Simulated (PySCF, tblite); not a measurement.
**C6H14P2: geometry, infrared bands and NMR shifts**

Wanted: the infrared bands and NMR shifts of C6H14P2 (`CCCP/C=C\PC`), by calculation.

The runs use tblite 0.8.0 and PySCF 2.14.0, with density-fitted response routines of our own; the level of theory stands in each step. All values are computed, except where a source is named. Atoms count from 0, in the outputs and in this text.

### Step 1. The molecule as given

22 atoms, charge 0, multiplicity 1; geometry from: force field or distance geometry start.

Bonds of the start (Å): C0–C1 1.50, C1–C2 1.53, C2–P3 1.85, P3–C4 1.82, C4–C5 1.33, C5–P6 1.83, P6–C7 1.87, C0–H8 1.11, C0–H9 1.12, C0–H10 1.11, C1–H11 1.14, C1–H12 1.08, C2–H13 1.10, C2–H14 1.12, P3–H15 1.41, C4–H16 1.10, C5–H17 1.09, P6–H18 1.47, C7–H19 1.10, C7–H20 1.09, C7–H21 1.11.

### Step 2. Optimising the geometry with GFN2-xTB

Job settings and geometry (Å):

```
{"job": {"kind": "relax", "xc": "GFN2-xTB", "basis": "xTB"}, "charge": 0, "multiplicity": 1}
C     -3.508900     0.554600     0.501300
C     -3.073900    -0.784600    -0.022700
C     -1.629800    -1.063000     0.405300
P     -0.477500     0.218500    -0.266200
C      0.769200     0.746400     0.952600
C      2.052300     0.935800     0.665400
P      2.672000     0.650900    -1.037800
C      4.195300    -0.425600    -0.897900
H     -3.175500     1.361300    -0.188800
H     -4.627100     0.563900     0.494200
H     -3.108800     0.680800     1.527200
H     -3.703900    -1.558800     0.526300
H     -3.263400    -0.911400    -1.075500
H     -1.637800    -1.113400     1.504100
H     -1.379700    -2.064800    -0.019600
H     -0.003700    -0.019200    -1.572000
H      0.479400     0.945900     1.995200
H      2.724300     1.253500     1.456500
H      3.158000     1.956400    -1.506100
H      5.015500     0.012000    -1.482200
H      4.501400    -0.481000     0.149600
H      4.012400    -1.438800    -1.312100
```

On the command line:

```console
$ OMP_NUM_THREADS=1 python probes_run.py task.json out
```

One launch serves the whole session: the jobs run in the order shown.

The program printed:

```text
step      E/eV     max force
  0    -677.90204    2.778
  1    -678.23645    2.233
  2    -678.60804    1.606
  3    -678.83674    1.248
  4    -678.96421    0.921
  5    -679.05280    0.786
  6    -679.12705    0.815
  7    -679.18638    0.611
  8    -679.23771    0.630
  9    -679.27384    0.440
 10    -679.30427    0.424
 11    -679.32538    0.413
 12    -679.34022    0.338
 13    -679.35135    0.213
 14    -679.35983    0.212
 15    -679.36811    0.222
 16    -679.37755    0.262
 17    -679.38879    0.251
 18    -679.40113    0.283
 19    -679.41208    0.222
 20    -679.42086    0.245
 21    -679.42828    0.200
 22    -679.43425    0.202
 23    -679.43942    0.175
 24    -679.44452    0.173
 25    -679.44965    0.210
 26    -679.45475    0.228
 27    -679.45945    0.218
 28    -679.46345    0.138
 29    -679.46711    0.120
 30    -679.47071    0.141
 31    -679.47432    0.179
 32    -679.47825    0.145
 33    -679.48227    0.142
 34    -679.48557    0.124
 35    -679.48772    0.098
 36    -679.48920    0.096
 37    -679.49062    0.090
 38    -679.49226    0.111
 39    -679.49405    0.108
 40    -679.49582    0.083
 41    -679.49745    0.086
 42    -679.49891    0.078
 43    -679.50012    0.081
 44    -679.50104    0.073
 45    -679.50175    0.065
 46    -679.50242    0.052
 47    -679.50311    0.062
 48    -679.50387    0.070
 49    -679.50470    0.077
 50    -679.50563    0.070
 51    -679.50671    0.068
 52    -679.50791    0.089
 53    -679.50914    0.079
 54    -679.51023    0.079
 55    -679.51120    0.064
 56    -679.51194    0.085
 57    -679.51283    0.081
 58    -679.51375    0.080
 59    -679.51482    0.094
 60    -679.51601    0.084
 61    -679.51745    0.091
 62    -679.51889    0.090
 63    -679.52036    0.103
 64    -679.52181    0.089
 65    -679.52364    0.100
 66    -679.52469    0.090
 67    -679.52682    0.106
 68    -679.52863    0.113
 69    -679.53018    0.074
 70    -679.53101    0.060
 71    -679.53152    0.066
 72    -679.53216    0.085
 73    -679.53286    0.069
 74    -679.53383    0.048
 75    -679.53434    0.052
 76    -679.53544    0.088
 77    -679.53646    0.090
 78    -679.53755    0.060
 79    -679.53819    0.049
 80    -679.53870    0.051
 81    -679.53943    0.071
 82    -679.54051    0.083
 83    -679.54167    0.077
 84    -679.54225    0.116
 85    -679.54321    0.063
 86    -679.54386    0.056
 87    -679.54511    0.065
 88    -679.54615    0.076
 89    -679.54744    0.069
 90    -679.54843    0.071
 91    -679.54954    0.086
 92    -679.55099    0.109
 93    -679.55249    0.089
 94    -679.55353    0.094
 95    -679.55491    0.078
 96    -679.55607    0.067
 97    -679.55726    0.069
 98    -679.55956    0.116
 99    -679.56288    0.122
100    -679.56686    0.126
101    -679.57073    0.154
102    -679.57424    0.137
103    -679.57725    0.111
104    -679.57899    0.136
105    -679.57381    0.593
106    -679.58215    0.086
107    -679.58295    0.078
108    -679.58405    0.067
109    -679.58473    0.056
110    -679.58528    0.045
111    -679.58587    0.035
112    -679.58634    0.041
113    -679.58673    0.041
114    -679.58704    0.044
115    -679.58728    0.046
116    -679.58751    0.044
117    -679.58775    0.032
118    -679.58798    0.025
119    -679.58818    0.031
120    -679.58837    0.027
121    -679.58857    0.028
122    -679.58877    0.023
123    -679.58894    0.024
124    -679.58909    0.026
125    -679.58927    0.031
126    -679.58950    0.035
127    -679.58982    0.043
128    -679.59022    0.047
129    -679.59063    0.043
130    -679.59108    0.049
131    -679.59165    0.054
132    -679.59241    0.065
133    -679.59324    0.066
134    -679.59396    0.049
135    -679.59451    0.042
136    -679.59496    0.037
137    -679.59532    0.035
138    -679.59556    0.039
139    -679.59572    0.025
140    -679.59585    0.021
141    -679.59596    0.022
142    -679.59605    0.022
143    -679.59613    0.018
144    -679.59620    0.018
145    -679.59629    0.018
146    -679.59637    0.023
147    -679.59644    0.026
148    -679.59652    0.026
149    -679.59661    0.021
150    -679.59671    0.024
151    -679.59681    0.023
152    -679.59690    0.019
153    -679.59697    0.020
154    -679.59705    0.020
155    -679.59712    0.019
156    -679.59720    0.017
157    -679.59727    0.019
158    -679.59734    0.016
159    -679.59741    0.020
160    -679.59749    0.022
161    -679.59758    0.024
162    -679.59768    0.021
163    -679.59777    0.019
164    -679.59787    0.025
165    -679.59801    0.027
166    -679.59821    0.033
167    -679.59850    0.037
168    -679.59882    0.035
169    -679.59916    0.041
170    -679.59958    0.047
171    -679.60019    0.053
172    -679.60097    0.068
173    -679.60164    0.125
174    -679.60246    0.062
175    -679.60311    0.054
176    -679.60365    0.053
177    -679.60417    0.047
178    -679.60467    0.046
179    -679.60508    0.053
180    -679.60565    0.054
181    -679.60656    0.059
182    -679.60291    0.206
183    -679.60789    0.147
184    -679.60914    0.065
185    -679.61039    0.064
186    -679.61115    0.126
187    -679.61304    0.103
188    -679.61516    0.069
189    -679.61773    0.100
190    -679.61887    0.138
191    -679.62050    0.086
192    -679.62250    0.112
193    -679.62376    0.080
194    -679.62438    0.110
195    -679.62512    0.091
196    -679.62552    0.055
197    -679.62596    0.038
198    -679.62652    0.052
199    -679.62692    0.054
200    -679.62762    0.059
201    -679.62830    0.053
202    -679.62890    0.089
203    -679.62963    0.083
204    -679.63029    0.079
205    -679.63092    0.073
206    -679.63151    0.056
207    -679.63202    0.054
208    -679.63238    0.045
209    -679.63254    0.041
210    -679.63274    0.028
211    -679.63286    0.027
212    -679.63297    0.023
213    -679.63306    0.020
214    -679.63315    0.018
215    -679.63322    0.016
216    -679.63328    0.020
217    -679.63335    0.020
218    -679.63342    0.020
219    -679.63350    0.017
220    -679.63356    0.019
221    -679.63362    0.021
222    -679.63366    0.012
223    -679.63368    0.008
```

The steps of the relaxation: (not every step is listed)

| step | energy from step 0 (eV) | largest force (eV/Å) |
| --- | --- | --- |
| 0 | 0.0000 | 2.7780 |
| 1 | -0.3344 | 2.2330 |
| 2 | -0.7060 | 1.6064 |
| 3 | -0.9347 | 1.2484 |
| 4 | -1.0622 | 0.9210 |
| 5 | -1.1508 | 0.7857 |
| 6 | -1.2250 | 0.8145 |
| 7 | -1.2843 | 0.6112 |
| 8 | -1.3357 | 0.6305 |
| 29 | -1.5651 | 0.1200 |
| 50 | -1.6036 | 0.0698 |
| 71 | -1.6295 | 0.0662 |
| 92 | -1.6489 | 0.1088 |
| 113 | -1.6847 | 0.0414 |
| 134 | -1.6919 | 0.0486 |
| 155 | -1.6951 | 0.0187 |
| 176 | -1.7016 | 0.0535 |
| 197 | -1.7239 | 0.0385 |
| 218 | -1.7314 | 0.0203 |
| 219 | -1.7315 | 0.0171 |
| 220 | -1.7315 | 0.0191 |
| 221 | -1.7316 | 0.0207 |
| 222 | -1.7316 | 0.0122 |
| 223 | -1.7316 | 0.0081 |

Distances of close pairs at the start and the end, largest changes first:

| bond | before (Å) | after (Å) | change (Å) |
| --- | --- | --- | --- |
| P6–H18 | 1.470 | 1.402 | -0.067 |
| C1–H11 | 1.139 | 1.093 | -0.046 |
| C0–H9 | 1.118 | 1.088 | -0.031 |
| C5–P6 | 1.835 | 1.811 | -0.024 |
| C0–H8 | 1.113 | 1.089 | -0.024 |
| C2–H14 | 1.117 | 1.094 | -0.022 |
| C0–H10 | 1.108 | 1.088 | -0.020 |
| C7–H21 | 1.110 | 1.090 | -0.020 |

The end geometry stands in the next job.

### Step 3. Vibrational analysis with GFN2-xTB

Job settings and geometry (Å):

```
{"job": {"kind": "ir", "xc": "GFN2-xTB", "basis": "xTB"}, "charge": 0, "multiplicity": 1}
C     -3.606465     0.767517    -0.032525
C     -3.039782    -0.627767     0.188368
C     -1.721715    -0.589393     0.955022
P     -0.383421     0.292499     0.004193
C      1.013651    -0.173255     1.055974
C      2.246404    -0.297150     0.568732
P      2.578820    -0.213882    -1.209108
C      4.319172     0.412368    -1.131399
H     -2.893966     1.374661    -0.589371
H     -4.536933     0.722257    -0.593769
H     -3.800025     1.255360     0.920669
H     -3.759714    -1.231101     0.748145
H     -2.882070    -1.113179    -0.778362
H     -1.858287    -0.052484     1.899535
H     -1.380879    -1.603617     1.184421
H     -0.183228    -0.722631    -0.944590
H      0.818832    -0.233292     2.121666
H      3.083445    -0.561663     1.205511
H      1.970803     1.035491    -1.397997
H      4.628392     0.713906    -2.130439
H      4.404070     1.257747    -0.450946
H      4.972485    -0.393008    -0.796931
```

The program printed:

```text
mode    cm-1     km/mol
  1      29.5      1.93
  2      37.6      0.22
  3      67.3      1.08
  4      74.7      0.63
  5     113.6      0.18
  6     152.9      0.63
  7     178.2      0.44
  8     189.9      1.28
  9     233.2      0.43
 10     277.0      0.14
 11     357.0      2.02
 12     417.6      1.00
 13     486.4      1.94
 14     644.7      8.42
 15     679.6     11.17
 16     696.9     23.56
 17     729.4      9.31
 18     739.8     19.40
 19     747.8      5.83
 20     776.5     11.36
 21     824.2      2.60
 22     856.2      2.57
 23     870.5      2.41
 24     872.2     31.64
 25     892.3      9.25
 26     906.1     13.90
 27     940.6      1.38
 28     975.9     24.48
 29    1046.4     13.71
 30    1060.9      0.49
 31    1116.5      3.10
 32    1122.6      4.36
 33    1194.2      1.29
 34    1233.2      1.36
 35    1254.5     15.07
 36    1274.6      3.43
 37    1315.2      0.52
 38    1340.8      3.93
 39    1412.2      5.41
 40    1442.2      2.56
 41    1444.1      2.51
 42    1453.8      5.96
 43    1489.4      0.08
 44    1495.0      3.64
 45    1499.3      1.69
 46    1596.4      1.50
 47    2207.5    185.26
 48    2223.8    103.56
 49    2928.4     22.16
 50    2937.3     11.33
 51    2952.7     53.60
 52    2969.5     35.94
 53    2996.3     11.79
 54    2999.9      4.70
 55    3001.6     13.72
 56    3012.4     21.52
 57    3016.0     57.45
 58    3017.2     22.67
 59    3029.9     40.88
 60    3036.4     38.00
```

Which atoms move in the most intense modes:

| cm⁻¹ | km/mol | atoms |
| --- | --- | --- |
| 872 | 31.6 | H18 47 %, H15 16 %, C5 13 % |
| 2208 | 185.3 | H15 86 %, H18 10 % |
| 2224 | 103.6 | H18 86 %, H15 10 % |
| 2953 | 53.6 | H11 60 %, H12 26 % |
| 2970 | 35.9 | H12 65 %, H11 29 % |
| 3016 | 57.5 | H8 90 % |
| 3030 | 40.9 | H10 82 % |
| 3036 | 38.0 | H9 85 % |

### Step 4. Shielding tensors: PBE0/pcSseg-1

Same as in step 3 but for these lines:

```diff
@@ -1,2 +1,2 @@
-{"job": {"kind": "ir", "xc": "GFN2-xTB", "basis": "xTB"}, "charge": 0, "multiplicity": 1}
+{"job": {"kind": "nmr", "xc": "PBE0", "basis": "pcSseg-1"}, "charge": 0, "multiplicity": 1}
 C     -3.606465     0.767517    -0.032525
```

Level: GIAO PBE0/pcSseg-1 NMR shielding, non-relativistic, gas phase.

The program printed:

```text
coarse grid: 18448 points
cycle   1  E = -919.0152504552  dE =  6.548e-01  |g| = 4.621e-01  |ddm| = 4.134e+00
cycle   2  E = -919.0020420727  dE =  1.321e-02  |g| = 5.143e-01  |ddm| = 8.455e-01
cycle   3  E = -919.0720467842  dE = -7.000e-02  |g| = 4.128e-02  |ddm| = 4.885e-01
cycle   4  E = -919.0724780940  dE = -4.313e-04  |g| = 2.056e-02  |ddm| = 9.473e-02
cycle   5  E = -919.0725959472  dE = -1.179e-04  |g| = 5.337e-03  |ddm| = 3.234e-02
cycle   6  E = -919.0726015302  dE = -5.583e-06  |g| = 2.452e-03  |ddm| = 6.542e-03
final grid: 166312 points
cycle   7  E = -919.1222358100  dE = -3.720e-05  |g| = 1.074e-02  |ddm| = 3.696e-02
cycle   8  E = -919.1222126347  dE =  2.318e-05  |g| = 1.425e-02  |ddm| = 2.123e-02
cycle   9  E = -919.1222649210  dE = -5.229e-05  |g| = 1.859e-03  |ddm| = 1.350e-02
cycle  10  E = -919.1222658135  dE = -8.925e-07  |g| = 2.617e-04  |ddm| = 1.835e-03
cycle  11  E = -919.1222658305  dE = -1.696e-08  |g| = 9.668e-05  |ddm| = 4.706e-04
cycle  12  E = -919.1222658332  dE = -2.749e-09  |g| = 2.324e-05  |ddm| = 1.607e-04
cycle  13  E = -919.1222658333  dE = -1.253e-10  |g| = 6.273e-06  |ddm| = 2.392e-05
converged SCF energy = -919.1222658333

GIAO shielding tensors (ppm)
atom      isotropic    diamagn.    paramagn.     s11        s22        s33       span
  0 C      170.261     247.273     -77.012    157.354    169.409    184.020     26.665
  1 C      162.458     247.358     -84.899    156.415    160.367    170.593     14.178
  2 C      158.202     256.156     -97.953    139.985    153.968    180.653     40.668
  3 P      418.979     970.057    -551.078    346.435    418.541    491.961    145.526
  4 C       44.293     263.951    -219.658    -67.287     48.865    151.301    218.588
  5 C       42.968     263.359    -220.391    -68.093     48.934    148.062    216.155
  6 P      431.179     969.234    -538.055    358.120    439.612    495.804    137.683
  7 C      180.558     252.470     -71.913    167.521    184.783    189.369     21.848
  8 H       29.886      30.495      -0.609     24.102     31.169     34.388     10.286
  9 H       30.546      26.634       3.912     26.093     27.528     38.016     11.923
 10 H       30.930      28.972       1.958     26.987     28.700     37.103     10.116
 11 H       29.767      28.773       0.994     24.205     28.177     36.918     12.713
 12 H       30.409      31.396      -0.987     25.852     29.523     35.852     10.000
 13 H       30.379      34.336      -3.957     25.772     29.863     35.501      9.729
 14 H       29.115      34.221      -5.106     23.347     29.510     34.488     11.141
 15 H       28.050      33.060      -5.011     22.410     29.534     32.205      9.796
 16 H       25.147      34.485      -9.339     22.676     24.294     28.470      5.793
 17 H       25.186      33.791      -8.605     23.046     24.470     28.043      4.997
 18 H       27.770      31.974      -4.204     22.454     29.115     31.741      9.287
 19 H       30.689      27.998       2.691     25.746     27.760     38.561     12.815
 20 H       29.940      30.162      -0.222     24.551     28.564     36.705     12.154
 21 H       30.614      28.585       2.029     26.326     28.086     37.429     11.103
```

Wall time 2 min (1 thread, shared host).

Shifts follow as δ = σ(reference) − σ, with reference shieldings (ppm) from runs at the same level and on the same kind of geometry: 1H TMS 31.72, 13C TMS 186.9, 31P H3PO4 318.4. The references are single molecules in the gas phase, so shifts against H2O, NH3, PH3, H3PO4 or CFCl3 are not on the usual liquid scales and can be off by tens of ppm. Atoms listed in one row are averaged.

| atoms | environment | σ (ppm) | δ (ppm) | δ scaled to CDCl3 |
| --- | --- | --- | --- | --- |
| C5 | alkene CH | 43.0 | 144.0 | 138.6 |
| C4 | alkene CH | 44.3 | 142.6 | 137.3 |
| C2 | sp3 CH2 bonded to P | 158.2 | 28.7 | 26.1 |
| C1 | sp3 CH2 | 162.5 | 24.5 | 22.0 |
| C0 | methyl carbon | 170.3 | 16.7 | 14.3 |
| C7 | methyl carbon bonded to P | 180.6 | 6.4 | 4.3 |
| H16 | hydrogen on an alkene CH | 25.15 | 6.57 | 6.30 |
| H17 | hydrogen on an alkene CH | 25.19 | 6.53 | 6.26 |
| H18 | hydrogen on a phosphorus bonded to 2 C | 27.77 | 3.95 | – |
| H15 | hydrogen on a phosphorus bonded to 2 C | 28.05 | 3.67 | – |
| H13, H14 | hydrogen on an sp3 CH2 bonded to P | 29.75 | 1.97 | 1.96 |
| H11, H12 | hydrogen on an sp3 CH2 | 30.09 | 1.63 | 1.64 |
| H19, H20, H21 | hydrogen on a methyl carbon bonded to P | 30.41 | 1.30 | 1.33 |
| H8, H9, H10 | hydrogen on a methyl carbon | 30.45 | 1.26 | 1.30 |
| P3 | phosphorus bonded to 2 C, H | 419.0 | -100.6 | – |
| P6 | phosphorus bonded to 2 C, H | 431.2 | -112.8 | – |

The scaled column applies a straight-line fit of computed shieldings to shifts measured in CDCl3 (root-mean-square error 0.16 ppm for H, 1.9 ppm for C).

Charges from the same density, by scheme (e):

| atoms | Mulliken | IAO | Hirshfeld | ESP fit |
| --- | --- | --- | --- | --- |
| C0 | -0.29 | -0.42 | -0.12 | 0.03 |
| C1 | -0.25 | -0.25 | -0.07 | 0.02 |
| C2 | -0.48 | -0.42 | -0.11 | 0.15 |
| P3 | 0.26 | 0.34 | 0.12 | -0.25 |
| C4 | -0.36 | -0.35 | -0.11 | -0.19 |
| C5 | -0.35 | -0.35 | -0.11 | -0.08 |
| P6 | 0.22 | 0.36 | 0.11 | -0.23 |
| C7 | -0.52 | -0.60 | -0.16 | -0.12 |

Mayer bond orders: C0–C1 1.05, C1–C2 1.04, C2–P3 0.96, P3–C4 0.97, C4–C5 1.88, C5–P6 0.97, P6–C7 0.99.

### Step 5. Summary of results

| quantity | value |
| --- | --- |
| strongest single infrared mode (GFN2-xTB) | 2208 cm⁻¹, 185 km/mol |
| zero-point energy (GFN2-xTB) | 112.8 kcal/mol |
| 13C shifts against TMS (PBE0/pcSseg-1) | 144.0, 142.6, 28.7, 24.5, 16.7, 6.4 ppm |
| 1H shifts against TMS (PBE0/pcSseg-1, means over atoms taken as alike) | 6.57, 6.53, 3.95, 3.67, 1.97, 1.63, 1.30, 1.26 ppm |
| 31P shifts against H3PO4 (PBE0/pcSseg-1) | -100.6, -112.8 ppm |

Relaxing lowered the energy by 1.732 eV in 223 steps; the close pair that moved most is P6–H18, from 1.470 to 1.402 Å. All 60 modes are real, so the xTB geometry is a minimum. The strongest single mode, at 2208 cm⁻¹, moves mainly H15. GFN2-xTB is a fitted tight-binding method: band positions and strengths are rough. Its intensities can rank the bands wrongly.
